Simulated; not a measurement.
# Cl on a two-dimensional sheet of InP of the honeycomb type: a line through a two-coordinate scan, part 2 of 2

One line of a two-coordinate grid on Cl on a two-dimensional sheet of InP of the honeycomb type (2 atoms of substrate and one adsorbate in a 1 × 1 cell): height of Cl3 above the plane of In1 is varied, at position of Cl3 along the first surface vector, from above In1 = 2.10 Å.

DFT PBE+D3(BJ), scalar-relativistic, plane waves, PAW. The steps go on from the part before.

## Step 6: Point (2.10 Å, 2.15 Å)

Input file input.yaml:

```yaml
crystal:
  lattice:
    - [4.2027845881, 0.0, 0.0]
    - [-2.1013922941, 3.6397182199, 0.0]
    - [0.0, 0.0, 17.5042389174]
  atoms:
    - { symbol: In, position: [0.3333333333, 0.6666666667, 0.2573227513] }
    - { symbol: P, position: [0.6666666667, 0.3333333333, 0.2285160765] }
    - { symbol: Cl, position: [0.8333333333, 0.6666666667, 0.3801501424], spin: 1.0 }
basis:
  ecutwfc: 420
kpoints:
  mp_grid: { grid: [9, 9, 1] }
hamiltonian:
  xc: pbe
  pseudopotentials: { kind: paw, paw: { folder: soft_1 } }
  dispersion: d3bj
scf:
  occupations: { method: gaussian, width: 0.05 }
output:
  forces: true
  eigenvalues: true
  populations: true
magnetization:
  spin_polarized: true
efield:
  axis: 3
  dipole_correction: true
  ramp_width: 0.04
```

On the command line:

```console
$ dft run input.yaml --threads 1 --pin off --max-ram 3072MiB --backend cpu --events-out ev --progress --plain --runs-dir out
```

Output, cut to the lines that bear on the results:

```text
Warning: RAYON_NUM_THREADS=1 ignored (pool sized by the plan → 1); use --threads N
[...]
Pseudopotentials: kind: paw
Pseudopotential: In, paw, valence charge 13, recommended cutoff 420 eV (normal), <dir>
Pseudopotential: P, paw, valence charge 5, recommended cutoff 420 eV (normal), <dir>
Pseudopotential: Cl, paw, valence charge 7, recommended cutoff 420 eV (normal), <dir>
Functional definition: PBE
[...]
Crystal: 3 atoms, lattice volume = 267.761 Å³
Basis set: ecut = 420 eV, 5165 PW (Γ), exchange–correlation on 60×60×240 points (8 copies of the dense FFT grid, shifted against one another)
Bands: 17, of which v1, the nominal top of the filled ones, is band 13 counted from 1 (12 counted from 0)
Symmetry: 2 space group operations
k-points: 25 of 81 (time reversal used)
[...]
Starting moments: Σ|m| = 1 μB on 1 of 3 sites
[...]
Free energy (F): -7433.446356 eV
[...]
E sigma→0 (E₀):  -7433.446356 eV
Fermi energy:    -2.772319 eV
Dipole field:    D = -0.131697 V/Å  (p = -0.194878 e·Å, saw-weighted, corrected)
Work function:   Φ+ = 7.0608 eV   Φ− = 4.7556 eV
Levels:          The Fermi level and band energies are counted from a zero that moves with the ramp; work functions are not
[...]
--- Forces (eV/Å), atoms counted from 1 ---
  atom   1  In    -0.00000000     0.18110705     1.12252048
  atom   2  P      0.00000000    -0.22944913    -0.46418781
  atom   3  Cl    -0.00000000     0.04834419    -0.65832803
[...]
--- Band table (eV; the first three rows and the last of 50) ---
  k-point 0 ↑: bands = ["-17.3452", "-17.2998", "-17.2499", "-17.1201", "-17.1189", "-16.7300", "-13.5887", "-6.3197", "-4.6362", "-4.2155", "-3.8923", "-3.4278", "-3.2623", "-2.2470", "1.4123", "1.5789", "1.7539"]
[...]
--- Löwdin populations: 3 sites ---
  site symbol       q [e]    m [muB]
     0     In     12.4827    -0.0021
     1      P      5.1635     0.6227
     2     Cl      7.2466     0.3729
  spilling = 0.004286 (of n_electrons = 25.000000)
```

Run time: 22 s. Hardware: 1 thread of Intel Xeon 6975P-C (Granite Rapids), shared host; peak memory 0.58 GiB.

Read from this run: gap on the mesh 0.35 eV (a mesh can miss band crossings, so it may be none); dipole along +c -0.195 e·Å per cell.

## Step 7: The run at (2.10 Å, 2.59 Å)

input.yaml: that of step 6 with these lines changed.

```diff
@@ -8,3 +8,3 @@
     - { symbol: P, position: [0.6666666667, 0.3333333333, 0.2285160765] }
-    - { symbol: Cl, position: [0.8333333333, 0.6666666667, 0.3801501424], spin: 1.0 }
+    - { symbol: Cl, position: [0.8333333333, 0.6666666667, 0.4052869108], spin: 1.0 }
 basis:
```

On the command line:

```console
$ dft run input.yaml --threads 1 --pin off --max-ram 3072MiB --backend cpu --events-out ev --progress --plain --runs-dir out
```

Output, cut to the lines that bear on the results:

```text
[...]
SCF converged after 17 iterations
Magnetization: 1.0000 μB (13.0000 up, 12.0000 down)
Absolute magnetization: 1.0709 μB (∫|ρ↑−ρ↓|, with the PAW one-centre terms)
Spin contamination: 0.0052 ħ² per cell (⟨S²⟩ above its minimum at these occupations)
Per-site moments (μB) at R_I (Å): [(0.0038954147527849405, 1.0223058593790983), (0.26443027839182465, 1.0223058593790983), (0.47265632129239565, 1.3709817343011936)]
Free energy (F): -7432.957361 eV
[...]
E sigma→0 (E₀):  -7432.957361 eV
Entropy (-TS):   -0.000000 eV (-0.000 meV/atom)
Fermi energy:    -3.223837 eV
Dipole field:    D = -0.166281 V/Å  (p = -0.246053 e·Å, saw-weighted, corrected)
Work function:   Φ+ = 7.8119 eV   Φ− = 4.9013 eV
Levels:          The Fermi level and band energies are counted from a zero that moves with the ramp; work functions are not
[...]
--- Forces (eV/Å), atoms counted from 1 ---
  atom   1  In    -0.00000000     0.08550682     1.34932630
  atom   2  P     -0.00000000     0.00091340    -0.04905753
  atom   3  Cl     0.00000000    -0.08641717    -1.30025220
[...]
--- Band table (eV; the first three rows and the last of 50) ---
  k-point 0 ↑: bands = ["-17.6414", "-17.5648", "-17.5559", "-17.4223", "-17.4173", "-16.3269", "-13.8983", "-6.1492", "-4.1598", "-4.1317", "-3.8527", "-3.6774", "-3.5936", "-2.5280", "1.1526", "1.3884", "1.4227"]
[...]
--- Löwdin populations: 3 sites ---
  site symbol       q [e]    m [muB]
     0     In     12.4909    -0.0295
     1      P      5.2024     0.5079
     2     Cl      7.2144     0.5189
  spilling = 0.003693 (of n_electrons = 25.000000)
```

It took 22 s on 1 thread of Intel Xeon 6975P-C (Granite Rapids), shared host; peak memory 0.58 GiB.

This gives gap on the mesh 0.31 eV (a mesh can miss band crossings, so it may be none); dipole along +c -0.246 e·Å per cell.

## Step 8: Point (2.10 Å, 3.49 Å)

input.yaml: that of step 7 with these lines changed.

```diff
@@ -8,3 +8,3 @@
     - { symbol: P, position: [0.6666666667, 0.3333333333, 0.2285160765] }
-    - { symbol: Cl, position: [0.8333333333, 0.6666666667, 0.4052869108], spin: 1.0 }
+    - { symbol: Cl, position: [0.8333333333, 0.6666666667, 0.4567030281], spin: 1.0 }
 basis:
```

On the command line:

```console
$ dft run input.yaml --threads 1 --pin off --max-ram 3072MiB --backend cpu --events-out ev --progress --plain --runs-dir out
```

Output, cut to the lines that bear on the results:

```text
Warning: RAYON_NUM_THREADS=1 ignored (pool sized by the plan → 1); use --threads N
[...]
[... 5 set-up lines as earlier in the session ...]
[...]
Crystal: 3 atoms, lattice volume = 267.761 Å³
Basis set: ecut = 420 eV, 5165 PW (Γ), exchange–correlation on 60×60×240 points (8 copies of the dense FFT grid, shifted against one another)
Bands: 17, of which v1, the nominal top of the filled ones, is band 13 counted from 1 (12 counted from 0)
[... 1 set-up line as earlier in the session ...]
k-points: 25 of 81 (time reversal used)
[...]
Starting moments: Σ|m| = 1 μB on 1 of 3 sites
[...]
E sigma→0 (E₀):  -7432.170741 eV
Entropy (-TS):   -0.006889 eV (-2.296 meV/atom)
Fermi energy:    -3.603603 eV
Dipole field:    D = -0.159398 V/Å  (p = -0.235868 e·Å, saw-weighted, corrected)
Work function:   Φ+ = 8.2478 eV   Φ− = 5.4576 eV
Levels:          The Fermi level and band energies are counted from a zero that moves with the ramp; work functions are not
[...]
--- Forces (eV/Å), atoms counted from 1 ---
  atom   1  In    -0.00000000     0.01002193     0.49755556
  atom   2  P      0.00000000    -0.00151316    -0.08411742
  atom   3  Cl     0.00000000    -0.00850483    -0.41342953
[...]
--- Band table (eV; the first three rows and the last of 50) ---
  k-point 0 ↑: bands = ["-17.7767", "-17.6675", "-17.6670", "-17.5547", "-17.5520", "-16.6320", "-13.8780", "-5.7300", "-4.4691", "-4.2112", "-4.1705", "-3.9526", "-3.9455", "-2.5835", "0.9984", "1.3257", "1.3259"]
[...]
--- Löwdin populations: 3 sites ---
  site symbol       q [e]    m [muB]
     0     In     12.5038    -0.0247
     1      P      5.2632     0.2504
     2     Cl      7.1525     0.7761
  spilling = 0.003220 (of n_electrons = 25.000000)
```

Wall time 22 s (1 thread of Intel Xeon 6975P-C (Granite Rapids), shared host); peak memory 0.58 GiB.

From the log: work function 8.25 eV (top face), 5.46 eV (bottom face); dipole along +c -0.236 e·Å per cell.

## Step 9: Grid point (2.10 Å, 4.19 Å)

input.yaml: that of step 8 with these lines changed.

```diff
@@ -8,3 +8,3 @@
     - { symbol: P, position: [0.6666666667, 0.3333333333, 0.2285160765] }
-    - { symbol: Cl, position: [0.8333333333, 0.6666666667, 0.4567030281], spin: 1.0 }
+    - { symbol: Cl, position: [0.8333333333, 0.6666666667, 0.4966933414], spin: 1.0 }
 basis:
```

On the command line:

```console
$ dft run input.yaml --threads 1 --pin off --max-ram 3072MiB --backend cpu --events-out ev --progress --plain --runs-dir out
```

Output, cut to the lines that bear on the results:

```text
[...]
this state was not tested for a lower state beside it, because the mixer in use, unlike msr1, does not test its closes by its own steps (another_mixer; see scf.mixing.algorithm and scf.lower_state_search)
SCF converged after 33 iterations
Magnetization: 0.9996 μB (12.9998 up, 12.0002 down)
Absolute magnetization: 1.0309 μB (∫|ρ↑−ρ↓|, with the PAW one-centre terms)
Spin contamination: 0.0023 ħ² per cell (⟨S²⟩ above its minimum at these occupations)
Per-site moments (μB) at R_I (Å): [(-0.0013445143749409548, 1.0223058593790983), (0.08049828125619665, 1.0223058593790983), (0.843163783821244, 1.7336486425811342)]
Free energy (F): -7431.980530 eV
[...]
E sigma→0 (E₀):  -7431.977847 eV
Entropy (-TS):   -0.005365 eV (-1.788 meV/atom)
Fermi energy:    -3.674550 eV
Dipole field:    D = -0.155154 V/Å  (p = -0.229588 e·Å, saw-weighted, corrected)
Work function:   Φ+ = 8.3295 eV   Φ− = 5.6137 eV
Levels:          The Fermi level and band energies are counted from a zero that moves with the ramp; work functions are not
[...]
--- Forces (eV/Å), atoms counted from 1 ---
  atom   1  In    -0.00000000     0.00271160     0.26685348
  atom   2  P      0.00000000    -0.00370331    -0.07686036
  atom   3  Cl    -0.00000000     0.00099200    -0.18999085
[...]
--- Band table (eV; the first three rows and the last of 50) ---
  k-point 0 ↑: bands = ["-17.7435", "-17.6274", "-17.6272", "-17.5183", "-17.5176", "-16.7578", "-13.8064", "-5.5814", "-4.4704", "-4.4236", "-4.3756", "-3.8872", "-3.8870", "-2.5374", "0.7981", "1.3565", "1.3576"]
[...]
--- Löwdin populations: 3 sites ---
  site symbol       q [e]    m [muB]
     0     In     12.5159    -0.0172
     1      P      5.2821     0.1680
     2     Cl      7.1233     0.8505
  spilling = 0.003147 (of n_electrons = 25.000000)
```

It took 28 s on 1 thread of Intel Xeon 6975P-C (Granite Rapids), shared host; peak memory 0.58 GiB.

From the log: work function 8.33 eV (top face), 5.61 eV (bottom face); dipole along +c -0.230 e·Å per cell.

## Step 10: The line in numbers

The summary covers parts 1 to 2.

```
height of Cl3 above the plane of In1 (Å)  step  energy (eV)  slope (eV per Å)  band gap on the k-mesh (eV)  magnetic moment (μB per cell)  dipole moment (e·Å)
                                    0.81     3         4.99             −12.4                         0.00                           0.00                 0.11
                                    1.26     4         1.54              −4.5                         0.00                           0.00                 0.02
                                    1.70     5         0.21              −1.9                         0.00                           0.87                −0.08
                                    2.15     6         0.00               0.7                         0.35                           1.00                −0.19
                                    2.59     7         0.49               1.3                         0.31                           1.00                −0.25
                                    2.99     –         0.95               0.9                         0.00                           1.00                −0.25
                                    3.49     8         1.27               0.4                         0.00                           1.00                −0.24
                                    4.19     9         1.47               0.2                         0.00                           1.00                −0.23
```

Energies count from the lowest point of the line. Rows without a step come from runs not printed here or follow by symmetry. Slopes come from the forces (and the stress, where the cell changes), not from differences of energies.

**Reading.** The lowest point computed on the line is at 2.15 Å. The highest point computed, at 0.81 Å, lies 4.99 eV above the lowest. The gap on the mesh reads zero on part of the line; semilocal functionals close small gaps early. This is one cut through a surface in two coordinates; the map's lowest point lies off it. The host is rigid and the atom is kept to this plane, so wells and barriers of the map are not those of diffusion. The gap on the mesh closes on part of the grid.

Spin-orbit coupling is left out, though the cell holds In; it can move the gap.
